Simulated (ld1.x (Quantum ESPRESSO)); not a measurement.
# Au: generating and testing an ultrasoft potential, part 2 of 2

Task: generate the file, and judge it by its errors in other configurations, its logarithmic derivatives, its ghosts and its cutoff.

ld1.x (Quantum ESPRESSO) 7.5; LDA (PW92), scalar-relativistic. Earlier steps stand in the parts before.

### 3 Configuration tests

Input file Au.test.in:

```
 &input
   title='Au', zed=79., rel=1, dft='PW', iswitch=2,
   config='[Xe] 4f14 5d10 6s1 6p0'
 /
 &test
   file_pseudo='Au.UPF', nconf=10,
   configts(1)='5d10 6s1 6p0',
   configts(2)='5d10 6s0 6p0',
   configts(3)='5d9 6s0 6p0',
   configts(4)='5d8 6s0 6p0',
   configts(5)='5d9 6s1 6p1',
   configts(6)='5d10 6s0.5 6p0',
   configts(7)='5d9 6s1 6p0',
   configts(8)='5d7 6s0 6p0',
   configts(9)='5d10 6s1 6p0', lsdts(9)=1,
   configts(10)='5d9 6s0 6p0', lsdts(10)=1
 /
```

Launch:

```console
ld1.x < Au.test.in > Au.test.out
```

Au.test.out, the pseudopotential blocks, each with the warnings that came before it:

```text
     Warning: n=2, l=1 expected 0 nodes, found 1
     ---------------------- Testing the pseudopotential ----------------------

     Au
     scalar relativistic calculation

     atomic number is 79.00   valence charge is 11.00
     dft =PW   lsd =0 sic =0 latt =0  beta=0.20 tr2=1.0E-14
     mesh =1279 r(mesh) = 100.03820 xmin = -7.00 dx = 0.01250

     n l     nl             e AE (Ry)        e PS (Ry)    De AE-PS (Ry)
     3 2     5D   1(10.00)       -0.52300       -0.52300        0.00000
     1 0     6S   1( 1.00)       -0.44708       -0.44708        0.00000
     2 1     6P   1( 0.00)       -0.06483       -0.06483        0.00000

     eps = 3.9E-15  iter =  3

     Etot =  -38002.725966 Ry,  -19001.362983 Ha, -517053.427329 eV
     Etotps =  -101.818723 Ry,     -50.909362 Ha,   -1385.314300 eV

     Ekin =      28.568067 Ry,      14.284033 Ha,     388.688350 eV
     Encl =    -149.061499 Ry,     -74.530749 Ha,   -2028.085007 eV
     Ehrt =      66.329010 Ry,      33.164505 Ha,     902.452150 eV
     Ecxc =     -48.058661 Ry,     -24.029331 Ha,    -653.871394 eV
     (Ecc =     -31.395059 Ry,     -15.697530 Ha,    -427.151543 eV)
     Epseu=       0.404360 Ry,       0.202180 Ha,       5.501602 eV

     ---------------------- End of pseudopotential test ----------------------

     ---------------------- Testing the pseudopotential ----------------------

     Au
     scalar relativistic calculation

     atomic number is 79.00   valence charge is 11.00
     dft =PW   lsd =0 sic =0 latt =0  beta=0.20 tr2=1.0E-14
     mesh =1279 r(mesh) = 100.03820 xmin = -7.00 dx = 0.01250

     n l     nl             e AE (Ry)        e PS (Ry)    De AE-PS (Ry)
     3 2     5D   1(10.00)       -1.14804       -1.14712       -0.00092
     1 0     6S   1( 0.00)       -0.99927       -0.99941        0.00014
     2 1     6P   1( 0.00)       -0.50587       -0.50587        0.00000

     eps = 9.9E-15  iter =  6

     Etot =  -38002.008095 Ry,  -19001.004048 Ha, -517043.660203 eV
     Etotps =  -101.100517 Ry,     -50.550258 Ha,   -1375.542608 eV
     dEtot_ae =       0.717871 Ry
     dEtot_ps =       0.718206 Ry,   Delta E=      -0.000336 Ry

     Ekin =      29.251396 Ry,      14.625698 Ha,     397.985521 eV
     Encl =    -142.023333 Ry,     -71.011667 Ha,   -1932.325890 eV
     Ehrt =      59.667997 Ry,      29.833998 Ha,     811.824452 eV
     Ecxc =     -47.620211 Ry,     -23.810106 Ha,    -647.905982 eV
     (Ecc =     -31.395059 Ry,     -15.697530 Ha,    -427.151543 eV)
     Epseu=      -0.376365 Ry,      -0.188183 Ha,      -5.120709 eV

     ---------------------- End of pseudopotential test ----------------------

     ---------------------- Testing the pseudopotential ----------------------

     Au
     scalar relativistic calculation

     atomic number is 79.00   valence charge is 11.00
     dft =PW   lsd =0 sic =0 latt =0  beta=0.20 tr2=1.0E-14
     mesh =1279 r(mesh) = 100.03820 xmin = -7.00 dx = 0.01250

     n l     nl             e AE (Ry)        e PS (Ry)    De AE-PS (Ry)
     3 2     5D   1( 9.00)       -2.03069       -2.08322        0.05253  !
     1 0     6S   1( 0.00)       -1.70272       -1.71218        0.00946  !
     2 1     6P   1( 0.00)       -1.08879       -1.08879        0.00000

     eps = 9.5E-15  iter =  8

     Etot =  -38000.427725 Ry,  -19000.213863 Ha, -517022.158170 eV
     Etotps =   -99.497298 Ry,     -49.748649 Ha,   -1353.729700 eV
     dEtot_ae =       2.298241 Ry
     dEtot_ps =       2.321425 Ry,   Delta E=      -0.023184 Ry

     Ekin =      28.161294 Ry,      14.080647 Ha,     383.153928 eV
     Encl =    -131.031389 Ry,     -65.515695 Ha,   -1782.772870 eV
     Ehrt =      50.598384 Ry,      25.299192 Ha,     688.426085 eV
     Ecxc =     -46.487410 Ry,     -23.243705 Ha,    -632.493440 eV
     (Ecc =     -31.395059 Ry,     -15.697530 Ha,    -427.151543 eV)
     Epseu=      -0.738177 Ry,      -0.369088 Ha,     -10.043403 eV

     ---------------------- End of pseudopotential test ----------------------

     ---------------------- Testing the pseudopotential ----------------------

     Au
     scalar relativistic calculation

     atomic number is 79.00   valence charge is 11.00
     dft =PW   lsd =0 sic =0 latt =0  beta=0.20 tr2=1.0E-14
     mesh =1279 r(mesh) = 100.03820 xmin = -7.00 dx = 0.01250

     n l     nl             e AE (Ry)        e PS (Ry)    De AE-PS (Ry)
     3 2     5D   1( 8.00)       -3.00765       -3.14543        0.13778  !
     1 0     6S   1( 0.00)       -2.47611       -2.51258        0.03647  !
     2 1     6P   1( 0.00)       -1.75178       -1.75178        0.00000

     eps = 6.5E-17  iter =  9

     Etot =  -37997.916235 Ry,  -18998.958117 Ha, -516987.987600 eV
     Etotps =   -96.892098 Ry,     -48.446049 Ha,   -1318.284150 eV
     dEtot_ae =       4.809731 Ry
     dEtot_ps =       4.926625 Ry,   Delta E=      -0.116894 Ry

     Ekin =      26.305622 Ry,      13.152811 Ha,     357.906223 eV
     Encl =    -118.623942 Ry,     -59.311971 Ha,   -1613.960952 eV
     Ehrt =      41.380333 Ry,      20.690167 Ha,     563.008114 eV
     Ecxc =     -45.126533 Ry,     -22.563267 Ha,    -613.977762 eV
     (Ecc =     -31.395059 Ry,     -15.697530 Ha,    -427.151543 eV)
     Epseu=      -0.827578 Ry,      -0.413789 Ha,     -11.259774 eV

     ---------------------- End of pseudopotential test ----------------------

     BEWARE! Errors in PS-KS equations
     Warning: n=1, l=0 expected 0 nodes, found 1
     Warning: n=3, l=2 expected 0 nodes, found 1
     ---------------------- Testing the pseudopotential ----------------------

     Au
     scalar relativistic calculation

     atomic number is 79.00   valence charge is 11.00
     dft =PW   lsd =0 sic =0 latt =0  beta=0.20 tr2=1.0E-14
     mesh =1279 r(mesh) = 100.03820 xmin = -7.00 dx = 0.01250

     n l     nl             e AE (Ry)        e PS (Ry)    De AE-PS (Ry)
     3 2     5D   1( 9.00)       -0.82010       -1.35635        0.53625  !
     1 0     6S   1( 1.00)       -0.61946       -1.08585        0.46639  !
     2 1     6P   1( 1.00)       -0.16799       -0.16799        0.00000

     eps = 3.6E-15  iter = 32

     Etot =  -38002.172996 Ry,  -19001.086498 Ha, -517045.903795 eV
     Etotps =  -101.060819 Ry,     -50.530410 Ha,   -1375.002495 eV
     dEtot_ae =       0.552970 Ry
     dEtot_ps =       0.757904 Ry,   Delta E=      -0.204934 Ry

     Ekin =      27.493397 Ry,      13.746699 Ha,     374.066726 eV
     Encl =    -139.298695 Ry,     -69.649347 Ha,   -1895.255291 eV
     Ehrt =      57.614894 Ry,      28.807447 Ha,     783.890569 eV
     Ecxc =     -47.073644 Ry,     -23.536822 Ha,    -640.469555 eV
     (Ecc =     -31.395059 Ry,     -15.697530 Ha,    -427.151543 eV)
     Epseu=       0.203228 Ry,       0.101614 Ha,       2.765057 eV

     ---------------------- End of pseudopotential test ----------------------

     ---------------------- Testing the pseudopotential ----------------------

     Au
     scalar relativistic calculation

     atomic number is 79.00   valence charge is 11.00
     dft =PW   lsd =0 sic =0 latt =0  beta=0.20 tr2=1.0E-14
     mesh =1279 r(mesh) = 100.03820 xmin = -7.00 dx = 0.01250

     n l     nl             e AE (Ry)        e PS (Ry)    De AE-PS (Ry)
     3 2     5D   1(10.00)       -0.82544       -0.82461       -0.00083
     1 0     6S   1( 0.50)       -0.71562       -0.71569        0.00007
     2 1     6P   1( 0.00)       -0.27428       -0.27428        0.00000

     eps = 1.3E-15  iter =  9

     Etot =  -38002.436121 Ry,  -19001.218060 Ha, -517049.483783 eV
     Etotps =  -101.528745 Ry,     -50.764372 Ha,   -1381.368946 eV
     dEtot_ae =       0.289845 Ry
     dEtot_ps =       0.289978 Ry,   Delta E=      -0.000133 Ry

     Ekin =      28.898633 Ry,      14.449317 Ha,     393.185933 eV
     Encl =    -145.670559 Ry,     -72.835279 Ha,   -1981.948917 eV
     Ehrt =      63.039397 Ry,      31.519699 Ha,     857.694694 eV
     Ecxc =     -47.848986 Ry,     -23.924493 Ha,    -651.018623 eV
     (Ecc =     -31.395059 Ry,     -15.697530 Ha,    -427.151543 eV)
     Epseu=       0.052770 Ry,       0.026385 Ha,       0.717967 eV

     ---------------------- End of pseudopotential test ----------------------

     ---------------------- Testing the pseudopotential ----------------------

     Au
     scalar relativistic calculation

     atomic number is 79.00   valence charge is 11.00
     dft =PW   lsd =0 sic =0 latt =0  beta=0.20 tr2=1.0E-14
     mesh =1279 r(mesh) = 100.03820 xmin = -7.00 dx = 0.01250

     n l     nl             e AE (Ry)        e PS (Ry)    De AE-PS (Ry)
     3 2     5D   1( 9.00)       -1.31801       -1.35635        0.03834  !
     1 0     6S   1( 1.00)       -1.08212       -1.08585        0.00373
     2 1     6P   1( 0.00)       -0.55864       -0.55864        0.00000

     eps = 1.6E-15  iter = 12

     Etot =  -38001.816463 Ry,  -19000.908231 Ha, -517041.052909 eV
     Etotps =  -100.892832 Ry,     -50.446416 Ha,   -1372.716905 eV
     dEtot_ae =       0.909503 Ry
     dEtot_ps =       0.925891 Ry,   Delta E=      -0.016388 Ry

     Ekin =      27.661386 Ry,      13.830693 Ha,     376.352328 eV
     Encl =    -139.298695 Ry,     -69.649347 Ha,   -1895.255297 eV
     Ehrt =      57.614894 Ry,      28.807447 Ha,     783.890573 eV
     Ecxc =     -47.073644 Ry,     -23.536822 Ha,    -640.469556 eV
     (Ecc =     -31.395059 Ry,     -15.697530 Ha,    -427.151543 eV)
     Epseu=       0.203227 Ry,       0.101614 Ha,       2.765047 eV

     ---------------------- End of pseudopotential test ----------------------

     BEWARE! Errors in PS-KS equations
     ---------------------- Testing the pseudopotential ----------------------

     Au
     scalar relativistic calculation

     atomic number is 79.00   valence charge is 11.00
     dft =PW   lsd =0 sic =0 latt =0  beta=0.20 tr2=1.0E-14
     mesh =1279 r(mesh) = 100.03820 xmin = -7.00 dx = 0.01250

     n l     nl             e AE (Ry)        e PS (Ry)    De AE-PS (Ry)
     3 2     5D   1( 7.00)       -4.06279       -4.06279        0.00000
     1 0     6S   1( 0.00)       -3.30815       -3.30815        0.00000
     2 1     6P   1( 0.00)       -2.47996       -2.47996        0.00000

     eps = 9.4E-30  iter =  3

     Etot =  -37994.388023 Ry,  -18997.194011 Ha, -516939.983833 eV
     Etotps =   -59.834581 Ry,     -29.917290 Ha,    -814.090946 eV
     dEtot_ae =       8.337943 Ry
     dEtot_ps =      41.984142 Ry,   Delta E=     -33.646199 Ry

     Ekin =     -28.439522 Ry,     -14.219761 Ha,    -386.939402 eV
     Encl =       0.000000 Ry,       0.000000 Ha,       0.000000 eV
     Ehrt =       0.000000 Ry,       0.000000 Ha,       0.000000 eV
     Ecxc =     -31.395059 Ry,     -15.697530 Ha,    -427.151543 eV
     (Ecc =     -31.395059 Ry,     -15.697530 Ha,    -427.151543 eV)

     ---------------------- End of pseudopotential test ----------------------

     ---------------------- Testing the pseudopotential ----------------------

     Au
     scalar relativistic calculation

     atomic number is 79.00   valence charge is 11.00
     dft =PW   lsd =1 sic =0 latt =0  beta=0.20 tr2=1.0E-14
     mesh =1279 r(mesh) = 100.03820 xmin = -7.00 dx = 0.01250

     n l     nl             e AE (Ry)        e PS (Ry)    De AE-PS (Ry)
     3 2     5D   1( 5.00)       -0.53020       -0.53027        0.00007
     1 0     6S   1( 1.00)       -0.46581       -0.46582        0.00000
     2 1     6P   1( 0.00)       -0.07735       -0.07735        0.00000
     3 2     5D   2( 5.00)       -0.51153       -0.51143       -0.00010
     1 0     6S   2( 0.00)       -0.42301       -0.42301        0.00000
     2 1     6P   2( 0.00)       -0.04835       -0.04835        0.00000

     eps = 2.2E-15  iter = 11

     Etot =  -38002.736588 Ry,  -19001.368294 Ha, -517053.571845 eV
     Etotps =  -101.829351 Ry,     -50.914675 Ha,   -1385.458898 eV
     dEtot_ae =      -0.010622 Ry
     dEtot_ps =      -0.010628 Ry,   Delta E=       0.000006 Ry

     Ekin =      28.582643 Ry,      14.291321 Ha,     388.886666 eV
     Encl =    -149.083500 Ry,     -74.541750 Ha,   -2028.384357 eV
     Ehrt =      66.348184 Ry,      33.174092 Ha,     902.713027 eV
     Ecxc =     -48.072927 Ry,     -24.036464 Ha,    -654.065494 eV
     (Ecc =     -31.395059 Ry,     -15.697530 Ha,    -427.151543 eV)
     Epseu=       0.396250 Ry,       0.198125 Ha,       5.391259 eV

     ---------------------- End of pseudopotential test ----------------------

     ---------------------- Testing the pseudopotential ----------------------

     Au
     scalar relativistic calculation

     atomic number is 79.00   valence charge is 11.00
     dft =PW   lsd =1 sic =0 latt =0  beta=0.20 tr2=1.0E-14
     mesh =1279 r(mesh) = 100.03820 xmin = -7.00 dx = 0.01250

     n l     nl             e AE (Ry)        e PS (Ry)    De AE-PS (Ry)
     3 2     5D   1( 5.00)       -2.05150       -2.10269        0.05119  !
     1 0     6S   1( 0.00)       -1.71519       -1.72488        0.00969  !
     2 1     6P   1( 0.00)       -1.09633       -1.09633        0.00000
     3 2     5D   2( 4.00)       -2.00814       -2.06213        0.05400  !
     1 0     6S   2( 0.00)       -1.68918       -1.69843        0.00924  !
     2 1     6P   2( 0.00)       -1.08058       -1.08058        0.00000

     eps = 4.5E-15  iter = 12

     Etot =  -38000.438556 Ry,  -19000.219278 Ha, -517022.305531 eV
     Etotps =   -99.507435 Ry,     -49.753717 Ha,   -1353.867621 eV
     dEtot_ae =       2.287410 Ry
     dEtot_ps =       2.311288 Ry,   Delta E=      -0.023878 Ry

     Ekin =      28.172098 Ry,      14.086049 Ha,     383.300914 eV
     Encl =    -131.037345 Ry,     -65.518673 Ha,   -1782.853910 eV
     Ehrt =      50.602550 Ry,      25.301275 Ha,     688.482768 eV
     Ecxc =     -46.498571 Ry,     -23.249285 Ha,    -632.645286 eV
     (Ecc =     -31.395059 Ry,     -15.697530 Ha,    -427.151543 eV)
     Epseu=      -0.746166 Ry,      -0.373083 Ha,     -10.152108 eV

     ---------------------- End of pseudopotential test ----------------------
```

2 tests gave no usable energy difference (5d9 6s1 6p1; 5d7 6s0 6p0).

Excitation and ionisation energies from 5d10 6s1 6p0, with the error of the potential. Spin-polarised rows fill open shells by Hund's rule and count from the unpolarised reference.

| valence configuration | charge | ΔE all-electron (eV) | error AE − PS (meV) |
| --- | --- | --- | --- |
| 5d10 6s0 6p0 | +1 | 9.767 | -4.6 |
| 5d9 6s0 6p0 | +2 | 31.269 | -315 |
| 5d8 6s0 6p0 | +3 | 65.440 | -1590 |
| 5d10 6s0.5 6p0 | +0.5 | 3.944 | -1.8 |
| 5d9 6s1 6p0 | +1 | 12.374 | -223 |
| 5d10 6s1 6p0 (spin-polarised) | 0 | -0.145 | +0.1 |
| 5d9 6s0 6p0 (spin-polarised) | +2 | 31.122 | -325 |

### 4 Logarithmic derivatives

Taken from the files of the generation run. The phase is arctan(r·u′/u) with u = r·R, unwrapped, with energies in Ry. A pole is an energy at which the radial function vanishes at the test radius. The pseudo phase is shifted by a multiple of π to meet the all-electron one at the reference energy. Levels narrower than the energy grid can be missing from the poles. The last column is the largest difference on the grid between −1 and +1 Ry.

```tsv
channel	radius (bohr)	reference (Ry)	poles AE	poles PS	window around the reference with phases within 0.05 rad (Ry)	largest difference near zero (rad)
s	2.58	-0.45	1.61	1.60, 3.49	below 3.1	0.000
p	2.58	-0.06	3.37	3.37	the whole range	0.001
d	2.58	-0.52	-0.16	-0.16	the whole range	0.001
```

Phases (rad) along the scan:

```csv
E (Ry),p AE,p PS,s AE,s PS
-3.00,1.341,1.345,1.293,1.292
-2.52,1.315,1.317,1.251,1.251
-2.04,1.282,1.283,1.185,1.185
-1.56,1.235,1.236,1.067,1.067
-1.08,1.164,1.165,0.796,0.796
-0.60,1.041,1.041,-0.004,-0.004
-0.12,0.782,0.782,-0.966,-0.966
0.36,0.130,0.131,-1.312,-1.312
0.84,-0.764,-0.763,-1.455,-1.455
1.32,-1.180,-1.180,-1.535,-1.536
1.80,-1.358,-1.358,-1.590,-1.592
2.28,-1.454,-1.453,-1.635,-1.639
2.76,-1.515,-1.515,-1.676,-1.690
3.24,-1.560,-1.560,-1.719,-1.837
3.72,-1.597,-1.597,-1.771,-4.832
4.20,-1.630,-1.630,-1.842,-4.919
4.68,-1.663,-1.663,-1.957,-5.013
```

### 5 Plane-wave convergence, by spherical Bessel functions

A separate test, outside the generator: the pseudo-atom's Hamiltonian at the reference potential is diagonalised in spherical Bessel functions j_l(qr) that vanish at 20 bohr, with q² up to the cutoff.

All-electron valence levels (Ry): 6s -0.4471, 6p -0.0648, 5d -0.5230. The lowest levels of each channel (Ry) by cutoff; the last column sums, over occupied levels, occupation times the distance from the level at 400 Ry. A positive value at high cutoff is not a bound level.

```csv
cutoff (Ry),s #1,p #1,p #2,d #1,f #1,Σ f·Δε (mRy)
8,-0.4477,-0.0758,0.0554,-0.3031,0.1160,2202.4
12,-0.4478,-0.0844,0.0540,-0.4667,0.1160,566.2
18,-0.4480,-0.0859,0.0538,-0.5178,0.1160,56.0
25,-0.4480,-0.0898,0.0533,-0.5228,0.1160,5.6
30,-0.4480,-0.2352,0.0379,-0.5229,0.1160,4.4
40,-0.4480,-3.6675,-0.0641,-0.5233,0.1160,0.6
50,-0.4480,-3.8297,-0.0648,-0.5233,0.1160,0.4
400,-0.4480,-3.9279,-0.0652,-0.5233,0.1160,0.0
```

The sum stays within 10 mRy from 25 Ry and within 1 mRy from 40 Ry. The sum leaves out empty levels, which can need more. Ghost test: ghost state, bound below the all-electron valence or empty levels of the same l: p at -53.4 eV.

### 6 Outcome

This closing draws on all 2 parts.

| quantity | value |
| --- | --- |
| cutoffs for 10 and 1 mRy, occupied levels | 25 Ry and 40 Ry |
| bound ghosts | p at -53.44 eV |
| largest test error (AE − PS), unpolarised tests | -1590 meV, for 5d8 6s0 6p0 (2 tests unsolved) |
| largest phase difference near zero energy, channels read | 0.001 rad |
| lowest eigenvalue of the overlap (Bessel basis) | 0.036 (p) |
| density cutoff estimated by the generator | 118 Ry |

What this shows: It has a bound ghost (p), a state that the atom doesn't have, and that rules the file out. The worst unpolarised test, 5d8 6s0 6p0, is off by 1590 meV on 65.4 eV; by total energies transferability rates as poor. That test lies far up in energy; among those under 40 eV, nearer to bonding, the largest error is 315 meV. Of the tests 2 gave no usable energy difference, which is a warning in itself. By its cutoff, 25 Ry for the looser tolerance, it is soft on the atom at that tolerance. The slowest occupied level is 5d: taken alone it needs 25 Ry to come within 1 mRy, against 8 Ry for 6s. That counts occupied waves only; other projectors can need more. Near zero energy the phases of the channels with partial waves agree within 0.001 rad.

Timing: the calculation behind this took 3.1 s of wall time on one thread of Arm Neoverse V1. The machine was shared with other jobs.
